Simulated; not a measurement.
# C3H6ClNSi: the cost of one run

Method: the settings change from run to run; program: unnamed code, Gaussian basis.

### 1 The geometry

The structure was relaxed beforehand with PBE0-D4 in a triple-zeta def2 set.

SMILES `C=C/C(Cl)=N/[SiH3]`, 12 atoms, charge 0, spin multiplicity 1.

Atoms are counted from 1 here; the program's logs count them from 0.

Bond lengths: C1–C2 1.327 Å, C1–H7 1.083 Å, C1–H8 1.083 Å, C2–C3 1.462 Å, C2–H9 1.085 Å, C3–Cl4 1.796 Å, C3–N5 1.244 Å, N5–Si6 1.742 Å, Si6–H10 1.486 Å, Si6–H11 1.481 Å, Si6–H12 1.486 Å. Angles: C2–C1–H7 121.7°, C2–C1–H8 120.5°, H7–C1–H8 117.8°, C1–C2–C3 126.3°, C1–C2–H9 121.4°, C3–C2–H9 112.3°, C2–C3–Cl4 114.5°, C2–C3–N5 123.6°, Cl4–C3–N5 121.9°, C3–N5–Si6 128.8°, N5–Si6–H10 110.2°, N5–Si6–H11 107.2°, N5–Si6–H12 110.2°, H10–Si6–H11 109.5°, H10–Si6–H12 110.0°, H11–Si6–H12 109.5°.

Coordinates:

```xyz
12

C    -1.46047    2.22748   -0.09163
C    -0.44875    1.46677   -0.49137
C    -0.11087    0.13847    0.01747
Cl   -1.20591   -0.46640    1.30578
N     0.85148   -0.53190   -0.39619
Si    1.37601   -2.11564    0.10624
H    -2.14612    1.90347    0.68141
H    -1.62411    3.20173   -0.53583
H     0.23441    1.79760   -1.26660
H     1.73972   -2.10272    1.54653
H     2.56801   -2.46004   -0.70266
H     0.30359   -3.11394   -0.13904
```

### 2 B97M-V/x2c-TZVPPall

Set apart from the defaults: the search for lower states set to off.

Input file in.yaml:

```yaml
crystal:
  periodic: [false, false, false]
  atoms:
    - {symbol: C, position_ang: [-1.460466, 2.227481, -0.091634]}
    - {symbol: C, position_ang: [-0.448752, 1.466768, -0.491370]}
    - {symbol: C, position_ang: [-0.110865, 0.138472, 0.017467]}
    - {symbol: Cl, position_ang: [-1.205913, -0.466403, 1.305781]}
    - {symbol: N, position_ang: [0.851479, -0.531899, -0.396188]}
    - {symbol: Si, position_ang: [1.376008, -2.115635, 0.106243]}
    - {symbol: H, position_ang: [-2.146119, 1.903471, 0.681407]}
    - {symbol: H, position_ang: [-1.624106, 3.201734, -0.535827]}
    - {symbol: H, position_ang: [0.234414, 1.797603, -1.266598]}
    - {symbol: H, position_ang: [1.739722, -2.102720, 1.546526]}
    - {symbol: H, position_ang: [2.568012, -2.460036, -0.702662]}
    - {symbol: H, position_ang: [0.303586, -3.113938, -0.139044]}
basis:
  gaussian: {orbitals: x2c-TZVPPall}
hamiltonian: {xc: {name: B97M-V}}
scf: {lower_state_search: off}
output: {forces: true}
```

Run with:

```
$ dft run in.yaml --threads 4 --pin off --events-out ev --progress --plain --max-ram 10444MiB
```

Q: Estimate wall time and peak memory on 4 threads of Arm Neoverse V1, shared host.

About 10 s, with a peak of 0.5 GiB.
